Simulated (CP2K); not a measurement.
# HF/cc-pVDZ run of C2H6Se (dimethyl selenide)

What is the energy change on altering one bond length of C2H6Se (dimethyl selenide) at HF/cc-pVDZ? 

Program for the calculation: CP2K 2026.2.

2 further runs of the same task are left out: 2 that didn't finish.

**1. The structure to begin with**

C2H6Se has 9 atoms, charge 0, and is taken as a singlet. As SMILES, `C[Se]C`. The coordinates come from a PBE0-D4/def2-TZVP relaxation.

Bond lengths: C1–Se2 1.940 Å, Se2–C3 1.940 Å, C1–H4 1.090 Å, C1–H5 1.089 Å, C1–H6 1.090 Å, C3–H7 1.090 Å, C3–H8 1.090 Å, C3–H9 1.089 Å. Some angles: C1–Se2–C3 96.9°, Se2–C1–H4 110.4°, Se2–C1–H5 107.0°, Se2–C1–H6 110.4°, Se2–C3–H7 110.4°, Se2–C3–H8 110.4°, Se2–C3–H9 107.0°, H4–C1–H5 109.3°, H4–C1–H6 110.4°, H5–C1–H6 109.3°.

**2. A single-point energy at HF/cc-pVDZ**

Input file molecule.xyz:

```xyz
9

C     -0.594400     0.668400    -1.138000
Se     1.137100     0.569700    -0.268200
C      0.625700    -0.672800     1.131400
H     -0.892600    -0.313800    -1.503200
H     -0.489400     1.349300    -1.982000
H     -1.343000     1.060700    -0.450400
H     -0.158200    -0.242200     1.753800
H      0.291600    -1.615500     0.699100
H      1.511500    -0.850200     1.740300
```

Input file calc.inp:

```
&GLOBAL
    PROJECT calc
    RUN_TYPE ENERGY
    PRINT_LEVEL MEDIUM
&END GLOBAL
&FORCE_EVAL
    METHOD Quickstep
    &DFT
        BASIS_SET_FILE_NAME ./cc_pvdz.basis
        POTENTIAL_FILE_NAME POTENTIAL
        CHARGE 0
        MULTIPLICITY 1
        &QS
            METHOD GAPW
            EPS_DEFAULT 1.0E-10
        &END QS
        ! plane-wave cutoff in Ry
        &MGRID
            CUTOFF 280
            REL_CUTOFF 50
            NGRIDS 4
        &END MGRID
        &POISSON
            PERIODIC NONE
            POISSON_SOLVER MULTIPOLE
        &END POISSON
        ! SCF settings
        &SCF
            SCF_GUESS ATOMIC
            EPS_SCF 1.0E-07
            MAX_SCF 100
            ADDED_MOS 3
            &DIAGONALIZATION
                ALGORITHM STANDARD
            &END DIAGONALIZATION
            &MIXING
                METHOD DIRECT_P_MIXING
                ALPHA 0.4
            &END MIXING
        &END SCF
        ! exchange and correlation
        &XC
            &XC_FUNCTIONAL NONE
            &END XC_FUNCTIONAL
            &HF
                FRACTION 1
                &SCREENING
                    EPS_SCHWARZ 1.0E-10
                    SCREEN_ON_INITIAL_P F
                &END SCREENING
                &INTERACTION_POTENTIAL
                    POTENTIAL_TYPE COULOMB
                &END INTERACTION_POTENTIAL
                &MEMORY
                    MAX_MEMORY 1050
                &END MEMORY
            &END HF
        &END XC
        &PRINT
            &MOMENTS
                PERIODIC F
                REFERENCE COM
                MAX_MOMENT 1
            &END MOMENTS
            &MO ON
                ENERGIES T
                OCCUPATION_NUMBERS T
                NDIGITS 6
                &EACH
                    QS_SCF 0
                &END EACH
                ADD_LAST NUMERIC
            &END MO
            &LOWDIN ON
            &END LOWDIN
            &HIRSHFELD OFF
            &END HIRSHFELD
        &END PRINT
    &END DFT
    ! atoms, cell and kinds
    &SUBSYS
        ! vacuum box
        &CELL
            ABC [angstrom] 9.9 10 10.7
            PERIODIC NONE
        &END CELL
        &TOPOLOGY
            COORD_FILE_NAME molecule.xyz
            COORD_FILE_FORMAT XYZ
            &CENTER_COORDINATES
            &END CENTER_COORDINATES
        &END TOPOLOGY
        &KIND C
            BASIS_SET cc-pVDZ
            POTENTIAL ALL
            LEBEDEV_GRID 194
            RADIAL_GRID 100
        &END KIND
        &KIND Se
            BASIS_SET cc-pVDZ
            POTENTIAL ALL
            LEBEDEV_GRID 194
            RADIAL_GRID 100
        &END KIND
        &KIND H
            BASIS_SET cc-pVDZ
            POTENTIAL ALL
            LEBEDEV_GRID 194
            RADIAL_GRID 100
        &END KIND
    &END SUBSYS
&END FORCE_EVAL
```

Launch:

```bash
$ OMP_NUM_THREADS=1 cp2k.psmp -i calc.inp -o calc.out
```

The log of the run:

```text
CP2K| version string:                                       CP2K version 2026.2
 CP2K| Input file name                                                  calc.inp

 GLOBAL| Basis set file name                                     ./cc_pvdz.basis
 GLOBAL| Potential file name                                           POTENTIAL
 GLOBAL| Coordinate file name                                       molecule.xyz
 GLOBAL| Method name                                                        CP2K
 GLOBAL| Project name                                                       calc
 GLOBAL| Run type                                                         ENERGY
 GLOBAL| FFT library                                                       FFTW3
 GLOBAL| Diagonalization library                                       ScaLAPACK
 GLOBAL| Global print level                                               MEDIUM
 GLOBAL| Total number of message passing processes                             1
 GLOBAL| Number of threads for this process                                    1
 GLOBAL| CPU model name                                                  UNKNOWN

 CELL| Volume [angstrom^3]:                                          1059.300000
 CELL| Vector a [angstrom]:       9.900     0.000     0.000   |a| =     9.900000
 CELL| Vector b [angstrom]:       0.000    10.000     0.000   |b| =    10.000000
 CELL| Vector c [angstrom]:       0.000     0.000    10.700   |c| =    10.700000
 CELL| Angle (b,c), alpha [degree]:                                    90.000000
 CELL| Angle (a,c), beta  [degree]:                                    90.000000
 CELL| Angle (a,b), gamma [degree]:                                    90.000000
 CELL| Numerically orthorhombic:                                             YES
 CELL| Periodicity                                                          NONE

 GENERATE|  Preliminary Number of Bonds generated:                             0
 GENERATE|  Achieved consistency in connectivity generation.

 PW_GRID| Information for grid number                                          1
 PW_GRID| Cutoff [a.u.]                                                     27.8
 PW_GRID| spherical cutoff:                                                   NO
 PW_GRID|   Bounds   1              0      49                Points:          50
 PW_GRID|   Bounds   2              0      49                Points:          50
 PW_GRID|   Bounds   3              0      49                Points:          50
 PW_GRID| Volume element (a.u.^3)  0.5719E-01     Volume (a.u.^3)      7148.5108
 PW_GRID| Grid span                                                    HALFSPACE

 DFT| Spin restricted Kohn-Sham (RKS) calculation                            RKS
 DFT| Multiplicity                                                             1
 DFT| Number of spin states                                                    1
 DFT| Charge                                                                   0
 DFT| Self-interaction correction (SIC)                                       NO
 DFT| Cutoffs: density                                              1.000000E-10
 DFT|          gradient                                             1.000000E-10
 DFT|          tau                                                  1.000000E-10
 DFT|          cutoff_smoothing_range                               0.000000E+00
 DFT| XC density smoothing                                                  NONE
 DFT| XC derivatives                                                          PW

 FUNCTIONAL| NO EXCHANGE-CORRELATION FUNCTIONAL USED.

 QS| Method:                                                                GAPW
 QS| Density plane wave grid type                        NON-SPHERICAL FULLSPACE
 QS| Number of grid levels:                                                    4
 QS| Density cutoff [a.u.]:                                                140.0
 QS| Multi grid cutoff [a.u.]: 1) grid level                               140.0
 QS|                           2) grid level                                46.7
 QS|                           3) grid level                                15.6
 QS|                           4) grid level                                 5.2
 QS| Grid level progression factor:                                          3.0
 QS| Relative density cutoff [a.u.]:                                        25.0
 QS| Interaction thresholds: eps_pgf_orb:                                1.0E-05
 QS|                         eps_filter_matrix:                          0.0E+00
 QS|                         eps_core_charge:                            1.0E-12
 QS|                         eps_rho_gspace:                             1.0E-10
 QS|                         eps_rho_rspace:                             1.0E-10
 QS|                         eps_gvg_rspace:                             1.0E-05
 QS|                         eps_ppl:                                    1.0E-02
 QS|                         eps_ppnl:                                   1.0E-07
 QS| GAPW|      One center basis from orbital basis primitives
 QS| GAPW|                   eps_fit:                                    1.0E-04
 QS| GAPW|                   eps_iso:                                    1.0E-12
 QS| GAPW|                   eps_svd:                                    1.0E-08
 QS| GAPW|                   eps_cpc:                                    1.0E-10
 QS| GAPW|   atom-r-grid: quadrature:                                     GC_LOG
 QS| GAPW|      atom-s-grid:  max l :                                          4
 QS| GAPW|      max_l_rho0 :                                                   2

 ATOMIC KIND INFORMATION
[... 187 lines left out ...]
  Step     Update method      Time    Convergence         Total energy    Change
[... 1 line left out ...]
  Decoupling Energy:                                               0.0001321370
[... 1 line left out ...]
 POWELL| Error in trust region
 POWELL| Error in trust region
[... 2 lines left out ...]
  Decoupling Energy:                                               0.0000472387
[... 1 line left out ...]
  Decoupling Energy:                                               0.0000196184
[... 1 line left out ...]
  Decoupling Energy:                                               0.0000097575
[... 1 line left out ...]
  Decoupling Energy:                                               0.0000058762
[... 1 line left out ...]
  Decoupling Energy:                                               0.0000041975
[... 1 line left out ...]
  Decoupling Energy:                                               0.0000034081
[... 1 line left out ...]
  Decoupling Energy:                                               0.0000030100
     8 DIIS/Diag.  0.45E-02    0.3     0.07344186     -2479.0279583295 -4.92E-03
  Decoupling Energy:                                               0.0000024935
     9 DIIS/Diag.  0.13E-03    0.3     0.00033809     -2479.0376986535 -9.74E-03
  Decoupling Energy:                                               0.0000025077
    10 DIIS/Diag.  0.25E-04    0.3     0.00012210     -2479.0376987357 -8.22E-08
  Decoupling Energy:                                               0.0000025129
    11 DIIS/Diag.  0.53E-04    0.3     0.00011362     -2479.0376987284  7.33E-09
  Decoupling Energy:                                               0.0000025103
    12 DIIS/Diag.  0.68E-05    0.3     0.00001835     -2479.0376987406 -1.22E-08
  Decoupling Energy:                                               0.0000025112
    13 DIIS/Diag.  0.18E-05    0.3     0.00000554     -2479.0376987408 -1.77E-10
  Decoupling Energy:                                               0.0000025115
    14 DIIS/Diag.  0.43E-06    0.3     0.00000127     -2479.0376987408 -1.32E-11
  Decoupling Energy:                                               0.0000025116
    15 DIIS/Diag.  0.12E-06    0.3     0.00000033     -2479.0376987408 -1.36E-12
  Decoupling Energy:                                               0.0000025116
    16 DIIS/Diag.  0.42E-07    0.3     0.00000007     -2479.0376987408 -3.18E-12

  *** SCF run converged in    16 steps ***

  Electronic density on regular grids:        -30.8246350729       21.1753649271
  Core density on regular grids:               52.0000000000        0.0000000000
  Hard and soft densities (Lebedev):          -70.9105941564      -49.7352295927
  Total Rho_soft + Rho1_hard - Rho1_soft      -51.9999996366
  Total charge density (r-space):               0.0000003634
  Total Rho_soft + Rho0_soft (g-space):         0.0000002577

  Overlap energy of the core charge distribution:               0.00000565958588
  Self energy of the core charge distribution:               -706.10319834544259
  Core Hamiltonian energy:                                  -1954.20705014500754
  Hartree energy:                                             156.76090850452999
  Exchange-correlation energy:                                  0.00000000000000
  Hartree-Fock Exchange energy:                               -98.00123481391753

  GAPW| Exc from hard and soft atomic rho1:                     0.00000000000000
  GAPW| local Eh = 1 center integrals:                        122.51287039946737

  Total energy:                                             -2479.03769874078444

 MO| EIGENVALUES AND OCCUPATION NUMBERS
 MO|
 MO|  Index      Eigenvalue [a.u.]        Eigenvalue [eV]             Occupation
 MO|      1            -460.862637          -12540.710111               2.000000
 MO|      2             -60.660612           -1650.659190               2.000000
 MO|      3             -54.263286           -1476.579096               2.000000
[... 25 lines of this table left out ...]
 MO|     29               0.224157               6.099626               0.000000
 MO| Sum:                                                              52.000000
 MO| E(Fermi):           -0.313541 a.u.         -8.531890 eV
 MO| Band gap:            0.474333 a.u.         12.907248 eV

 !-----------------------------------------------------------------------------!
                     Mulliken Population Analysis

 #  Atom  Element  Kind  Atomic population                           Net charge
       1     C        1          6.206011                             -0.206011
       2     Se       2         34.005810                             -0.005810
       3     C        1          6.206141                             -0.206141
[... 5 lines of this table left out ...]
       9     H        3          0.928585                              0.071415
 # Total charge                             52.000000                 -0.000000

 !-----------------------------------------------------------------------------!

 LOWDIN POPULATION ANALYSIS

 #  Atom  Element  Kind  Atomic population                           Net charge
       1     C        1          6.555163                             -0.555163
       2     Se       2         33.755397                              0.244603
       3     C        1          6.555245                             -0.555245
[... 5 lines of this table left out ...]
       9     H        3          0.849398                              0.150602
 # Total charge                             52.000000                 -0.000000

 ELECTRIC/MAGNETIC MOMENTS
  Reference Point [Bohr]             10.73877097     10.46821948      9.96173110
  Charges
    Electronic=    -52.00000000    Core=    52.00000000    Total=    -0.00000000
  Dipoles are based on the traditional operator.
  Dipole moment [Debye]
    X= -0.1417571E+01 Y= -0.7273513E+00 Z=  0.3320134E+00  Total=      1.6275074

 ENERGY| Total FORCE_EVAL ( QS ) energy [hartree]          -2479.037698740784435

 MEMORY| Estimated peak process memory [MiB]                                 562

 -------------------------------------------------------------------------------
 ----                             MULTIGRID INFO                            ----
 -------------------------------------------------------------------------------
 count for grid        1:         111796          cutoff [a.u.]          140.00
 count for grid        2:           4047          cutoff [a.u.]           46.67
 count for grid        3:           2965          cutoff [a.u.]           15.56
 count for grid        4:             64          cutoff [a.u.]            5.19
 total gridlevel count  :         118872

 -------------------------------------------------------------------------------
 -                                                                             -
 -                                T I M I N G                                  -
 -                                                                             -
 -------------------------------------------------------------------------------
 SUBROUTINE                       CALLS  ASD         SELF TIME        TOTAL TIME
                                MAXIMUM       AVERAGE  MAXIMUM  AVERAGE  MAXIMUM
 CP2K                                 1  1.0    0.011    0.011   21.772   21.772
 qs_energies                          1  2.0    0.000    0.000   21.518   21.518
 scf_env_do_scf                       1  3.0    0.000    0.000   21.385   21.385
 scf_env_do_scf_inner_loop           16  4.0    0.001    0.001   21.385   21.385
 qs_ks_update_qs_env                 16  5.0    0.000    0.000   20.071   20.071
 rebuild_ks_matrix                   16  6.0    0.000    0.000   20.070   20.070
 qs_ks_build_kohn_sham_matrix        16  7.0    0.002    0.002   20.070   20.070
 hfx_ks_matrix                       16  8.0    0.000    0.000   17.273   17.273
 integrate_four_center               16  9.0    0.003    0.003   17.272   17.272
 integrate_four_center_main          16 10.0    0.001    0.001   15.630   15.630
 integrate_four_center_bin           16 11.0   15.629   15.629   15.629   15.629
 fft_wrap_pw1pw2                    181  9.3    0.002    0.002    2.281    2.281
 fft_wrap_pw1pw2_140                 82 10.2    0.026    0.026    2.141    2.141
 qs_rho_update_rho_low               17  5.0    0.000    0.000    1.391    1.391
 calculate_rho_elec                  17  6.0    0.058    0.058    1.373    1.373
 -------------------------------------------------------------------------------

 -------------------------------------------------------------------------------
```

Run time: 22 s. Hardware: 1 thread of Arm Neoverse V2, shared host; peak memory 0.55 GiB.

(Part 1 of 2 ends here.)
